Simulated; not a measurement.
# TaNi3: what a guessed cell relaxes into, part 2 of 2

The task: take a trial cell of TaNi3 to zero force and stress.

DFT PBE, scalar-relativistic, plane waves, PAW.

## Step 4: Full relaxation

The end of the coarse run is made exact in the group found at a tolerance of 0.06 Å and reduced to its primitive cell. The moments had died out, so spin is switched off.

input.yaml reads:

```yaml
crystal:
  lattice:
    - [-2.4104050955, 2.4104050955, 2.4104050955]
    - [2.4104050955, -2.4104050955, 2.4104050955]
    - [2.4104050955, 2.4104050955, -2.4104050955]
  atoms:
    - { symbol: Ta, position: [0.0, 0.0, 0.0] }
    - { symbol: Ni, position: [0.0, 0.5, 0.5] }
    - { symbol: Ni, position: [0.5, 0.0, 0.5] }
    - { symbol: Ni, position: [0.5, 0.5, 0.0] }
basis:
  ecutwfc: 420
kpoints:
  mp_grid: { grid: [14, 14, 14] }
hamiltonian:
  xc: pbe
scf:
  occupations: { method: gaussian, width: 0.1 }
output:
  forces: true
  stress: true
  eigenvalues: true
  write_density: true
  write_potential: true
  elf: true
  volumetric_format: npy
relax:
  adjacent_minimum: "off"
  f_tol: 0.01
  max_steps: 80
  cell: { stress_tol: 0.05 }
```

Launch:

```sh
dft run input.yaml --threads 1 --pin off --max-ram 2560MiB --backend cpu --events-out ev --progress --plain --runs-dir out
```

What it wrote, shortened:

```text
Warning: RAYON_NUM_THREADS=1 ignored (pool sized by the plan → 1); use --threads N
[...]
Pseudopotentials: kind: paw
Pseudopotential: Ta, paw, valence charge 13, recommended cutoff 420 eV (normal), Ta.paw
Pseudopotential: Ni, paw, valence charge 18, recommended cutoff 420 eV (normal), Ni.paw
Functional definition: PBE
[...]
Crystal: 4 atoms, lattice volume = 56.018 Å³
Basis set: ecut = 420 eV, 1061 PW (Γ), exchange–correlation on 60×60×60 points (8 copies of the dense FFT grid, shifted against one another)
Bands: 41, of which v1, the nominal top of the filled ones, is band 34 counted from 1 (33 counted from 0)
Symmetry: 48 space group operations
Space group: Im-3m (ITA 229), of the structure as read, at distance tolerance 3.8e-5 Å
k-points: 104 of 2744
[...]
SCF iter   1: F=—  HF=-27449.467796 eV  |F-HF|=—  |Δ(HF+E_count)|=         —  Δρ=6.62e-3  dr2=2.10e-2  ethr=1.77e-3  ⟨swp⟩=5.9  Hψ=14318  notcnv=0
[...]
  atom   3  Ni    -0.00000000    -0.00000000    -0.00000000
  atom   4  Ni    -0.00000000    -0.00000000     0.00000000
[...]
--- Stress (GPa, compression-positive) ---
        0.027733      -0.000000       0.000000
        0.000000       0.027733      -0.000000
       -0.000000       0.000000       0.027733
  P = ⅓ Tr σ = 0.0277 GPa (0.277 kbar)
--- Band table (eV; the first three rows and the last of 104) ---
[...]
--- Relaxed structure (1 steps of the walk, 1 accepted, 1 SCFs on fresh bases) ---
  F+E_penalty+E_count = -27449.46747602 eV   max|allowed force component| = 1.729e-28 eV/Å   (the final SCF, on the basis selected at the relaxed cell)
  cell:  # Å, volume = 56.0183 Å³
    - [-2.4104050955, 2.4104050955, 2.4104050955]
    - [2.4104050955, -2.4104050955, 2.4104050955]
    - [2.4104050955, 2.4104050955, -2.4104050955]
  atoms:
    - { symbol: Ta, position: [0.0, 0.0, 0.0] }
    - { symbol: Ni, position: [0.0, 0.5000000000000001, 0.5000000000000001] }
    - { symbol: Ni, position: [0.5000000000000001, 0.0, 0.5000000000000001] }
    - { symbol: Ni, position: [0.5000000000000001, 0.5000000000000001, 0.0] }
```

Wall time 42 s (1 thread of Intel Xeon at 2.70GHz, shared host); peak memory 0.51 GiB.

The steps of the relaxation:

```csv
step,E - E(step 1) (eV/cell),largest force component (eV/Å),pressure (GPa),volume (Å³)
1,0.0000,0.0000,0.03,56.02
2,0.0000,0.0000,0.03,56.02
```

Step 1 is the start. Step 2 repeats the geometry before it on a plane-wave basis chosen anew for that cell, so its energy need not be comparable with the rows above.

Lengths and angles in the start's conventional setting:

|  | before | after | change |
| --- | --- | --- | --- |
| a (Å) | 4.821 | 4.821 | 0.0 % |
| b (Å) | 4.821 | 4.821 | 0.0 % |
| c (Å) | 4.821 | 4.821 | 0.0 % |
| volume (Å³/atom) | 14.00 | 14.00 | 0.0 % |
| shortest distance (Å) | 2.410 | 2.410 | 0.0 % |
| space group (0.01 Å) | Im-3m | Im-3m | same |

The run keeps the 48 symmetry operations of the start, so it could not have lowered the symmetry.

Axes a, b and c in the maps are those of this run's conventional cell (a, b, c = 4.821, 4.821, 4.821 Å).

Density in a lattice plane of the grid's cell (edges 4.82 and 4.82 Å, at 0.000 of the third edge), which holds Ta and Ni.

Ten even steps from '0' (0.18 e/Å³) to '9' (53.53 e/Å³):
```
000000000014641000000000
000000000001110000000000
000000000000000000000000
000000000000000000000000
000000000000000000000000
000000000000000000000000
000000000000000000000000
110000000001110000000001
641000000014641000000014
972000000027972000000027
641000000014641000000014
110000000001110000000001
000000000000000000000000
000000000000000000000000
000000000000000000000000
000000000000000000000000
000000000000000000000000
000000000001110000000000
000000000014641000000000
000000000027972000000000
```
Columns run along the first of these edges and rows up along the second, over one cell in 24 and 20 even steps from the bottom left corner. Atoms in the plane (fractional): Ta at (0.00, 0.00), Ni at (0.50, 0.00), Ni at (0.50, 0.50), Ni at (0.00, 0.50).

ELF in the same plane.

Values, 12 rows by 12 columns:
```
0.59 0.72 0.44 0.28 0.22 0.32 0.44 0.32 0.22 0.28 0.44 0.72
0.65 0.44 0.15 0.29 0.23 0.18 0.20 0.18 0.23 0.29 0.15 0.44
0.29 0.28 0.29 0.32 0.31 0.26 0.26 0.26 0.31 0.32 0.29 0.28
0.23 0.22 0.23 0.31 0.20 0.18 0.20 0.18 0.20 0.31 0.23 0.22
0.43 0.32 0.18 0.26 0.18 0.33 0.44 0.33 0.18 0.26 0.18 0.32
0.73 0.44 0.20 0.26 0.20 0.44 0.73 0.44 0.20 0.26 0.20 0.44
0.43 0.32 0.18 0.26 0.18 0.33 0.44 0.33 0.18 0.26 0.18 0.32
0.23 0.22 0.23 0.31 0.20 0.18 0.20 0.18 0.20 0.31 0.23 0.22
0.29 0.28 0.29 0.32 0.31 0.26 0.26 0.26 0.31 0.32 0.29 0.28
0.65 0.44 0.15 0.29 0.23 0.18 0.20 0.18 0.23 0.29 0.15 0.44
0.59 0.72 0.44 0.28 0.22 0.32 0.44 0.32 0.22 0.28 0.44 0.72
0.00 0.59 0.65 0.29 0.23 0.43 0.73 0.43 0.23 0.29 0.65 0.59
```
Columns run along the first of these edges and rows up along the second, over one cell in 12 and 12 even steps from the bottom left corner. Atoms in the plane (fractional): Ta at (0.00, 0.00), Ni at (0.50, 0.00), Ni at (0.50, 0.50), Ni at (0.00, 0.50).

Both are smooth fields of the valence electrons: close to the nuclei they are not physical.

## Step 5: A run with other settings

Changes to input.yaml since step 4:

```diff
@@ -13,3 +13,3 @@
 kpoints:
-  mp_grid: { grid: [14, 14, 14] }
+  mp_grid: { grid: [1, 1, 1] }
 hamiltonian:
@@ -18,14 +18,6 @@
   occupations: { method: gaussian, width: 0.1 }
+  max_iter: 75
 output:
   forces: true
+  eigenvalues: true
   stress: true
-  eigenvalues: true
-  write_density: true
-  write_potential: true
-  elf: true
-  volumetric_format: npy
-relax:
-  adjacent_minimum: "off"
-  f_tol: 0.01
-  max_steps: 80
-  cell: { stress_tol: 0.05 }
```

Launch:

```sh
dft run input.yaml --threads 1 --pin off --max-ram 2560MiB --backend cpu --events-out ev --progress --plain --runs-dir out
```

What it wrote, shortened:

```text
Warning: RAYON_NUM_THREADS=1 ignored (pool sized by the plan → 1); use --threads N
[...]
[... 4 set-up lines as earlier in the session ...]
[...]
Crystal: 4 atoms, lattice volume = 56.018 Å³
Basis set: ecut = 420 eV, 1061 PW (Γ), exchange–correlation on 60×60×60 points (8 copies of the dense FFT grid, shifted against one another)
Bands: 41, of which v1, the nominal top of the filled ones, is band 34 counted from 1 (33 counted from 0)
[... 2 set-up lines as earlier in the session ...]
k-points: 1
[...]
SCF iter   1: F=—  HF=-27445.890519 eV  |F-HF|=—  |Δ(HF+E_count)|=         —  Δρ=1.34e-1  dr2=8.04e0  ethr=1.77e-3  ⟨swp⟩=5.0  Hψ=120  notcnv=0
[...]
SCF iter  15: F=-27443.392211 eV  HF=-27443.392211 eV  |F-HF|=1.39e-8  |Δ(HF+E_count)|=   3.99e-9  Δρ=5.69e-6  dr2=1.95e-8  ethr=1.49e-10  ⟨swp⟩=3.0  Hψ=105  notcnv=0
[...]
SCF converged after 15 iterations
Free energy (F): -27443.392211 eV
[...]
E sigma→0 (E₀):  -27443.280209 eV
Entropy (-TS):   -0.224004 eV (-56.001 meV/atom)
Fermi energy:    20.092067 eV
[...]
--- Forces (eV/Å), atoms counted from 1 ---
  atom   1  Ta     0.00000000     0.00000000     0.00000000
  atom   2  Ni     0.00000000     0.00000000    -0.00000000
  atom   3  Ni     0.00000000    -0.00000000    -0.00000000
  atom   4  Ni     0.00000000     0.00000000     0.00000000
[...]
--- Stress (GPa, compression-positive) ---
       11.977352       0.000000       0.000000
        0.000000      11.977352       0.000000
        0.000000       0.000000      11.977352
  P = ⅓ Tr σ = 11.9774 GPa (119.774 kbar)
--- Band table (eV) ---
[...]
```

Run time: 1.4 s. Hardware: 1 thread of Intel Xeon at 2.70GHz, shared host; peak memory 0.31 GiB.

## Step 6: A look at that input

The program finished normally. That alone doesn't make the input a sound one.

Look at the input: kpoints.mp_grid.grid is [1, 1, 1]. One k-point can't sample the Brillouin zone of so small a cell.

To undo it: set kpoints.mp_grid.grid to [14, 14, 14].

```csv
run,ending,energy change,pressure (GPa),gap (eV),force (eV/Å),cycles,time
step 4,converged,0,0.0,0.00,0.00,-,42 s
altered,converged,+1.52 eV/atom,12.0,0.00,0.00,15,1.4 s
```

Changing the k-point mesh moves the energy by +1.52 eV/atom, and the pressure goes from 0.0 to 12.0 GPa. Sampling errors of the energy have no fixed sign.

## Step 7: Summary of results

This closing draws on all 2 parts. Changes of volume or cell count from the first structure of part 1.

```
                              quantity                                                                      value
symmetry at the end (tolerance 0.05 Å)                                                space group Im-3m (No. 229)
                     conventional cell  a = 4.821 Å, b = 4.821 Å, c = 4.821 Å, α = 90.00°, β = 90.00°, γ = 90.00°
                                volume                                                              14.00 Å³/atom
              energy over the elements                                                              +0.49 eV/atom
                       gap on the mesh                                                               none (metal)
```

The space group Im-3m (No. 229) is kept, and the volume per atom grows by 6.8 % from the first guess. The formation energy is positive, so the separate elements lie lower. No finished test with a distortion of lower symmetry is shown, so the end may be a saddle point. Spin-orbit coupling is left out for Ta. A spin-polarised run here lost its starting moments, which speaks against magnetism, though one start doesn't rule it out. Other magnetic orders were not searched.
